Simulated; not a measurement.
**SiGe (singlet): trial inputs and their diagnosis**

2 inputs are run for SiGe (singlet) as typed; the log has to tell whether the result can be used and what must change.

Program: an electronic-structure code, Gaussian basis. Level of theory: the settings change from run to run. These are calculated values, not measurements.

12 further runs of the same task are left out: 5 that didn't finish, 7 set aside as unsound or not needed.

## Step 1: What is computed

The geometry is a PBE0/def2-TZVPD stationary point (not a proven minimum) of the parent state, kept for this charge and spin. No spin-orbit coupling is included. The filled d shell of Ge may be among the frozen orbitals whatever the setting's name suggests; the logs give the count.

2 atoms, charge 0, spin multiplicity 1.

Atoms are counted from 1 here; the program's logs count them from 0.

Bond lengths: Si1–Ge2 2.228 Å.

## Step 2: Attempt 1

in.yaml

```yaml
crystal:
  periodic: [false, false, false]
  atoms:
    - {symbol: Si, position_ang: [0.000000, 0.000000, 0.000000]}
    - {symbol: Ge, position_ang: [0.000000, 0.000000, 2.227700]}
basis:
  gaussian: {orbitals: STO-3G}
magnetization: {spin_polarized: false, initial_magnetization: 1}
correlation: {active_space: {window: {electrons: 8, orbitals: 6}, states: [{multiplicity: 1, weights: [0.5, 0.5, 1, 1]}]}}
accuracy: high
```

Run with:

```sh
dft run in.yaml --threads 1 --pin off --events-out ev --progress --plain --max-ram 2393MiB
```

What it wrote:

```text
Error: a molecule whose nuclei and cores have a total charge of 46 cannot have a net charge of 0 together with 1 unpaired electrons
```

Wall time 0.03 s (1 thread of Arm Neoverse V1, shared host).

What is wrong: The run was refused. The number of unpaired electrons doesn't fit the electron count. To mend it, make charge and initial_magnetization agree.

## Step 3: Attempt 2

in.yaml

```yaml
crystal:
  periodic: [false, false, false]
  atoms:
    - {symbol: Si, position_ang: [0.000000, 0.000000, 0.000000]}
    - {symbol: Ge, position_ang: [0.000000, 0.000000, 2.227700]}
basis:
  gaussian: {orbitals: aug-cc-pVDZ}
magnetization: {spin_polarized: false}
correlation: {method: bccd_t, electrons: valence}
scf: {max_iter: 3}
output: {forces: true}
```

Launched as before.

What it wrote:

```text
Error: invalid value for `basis.gaussian`: such a run doesn't read scf.max_iter; remove what it names
```

Run time: 0.03 s. Hardware: 1 thread of Arm Neoverse V1, shared host.

What is wrong: The run was refused. The input holds a key that the program doesn't read here. Cure: remove it or spell it as the reference does.

## Step 4: Summary

```
attempt                       level    ended                                                            cause    time
      1          CASSCF(8,6)/STO-3G  refused  the number of unpaired electrons doesn't fit the electron count  0.03 s
      2  BCCD(T) on RHF/aug-cc-pVDZ  refused         the input holds a key that the program doesn't read here  0.03 s
```

2 refused.
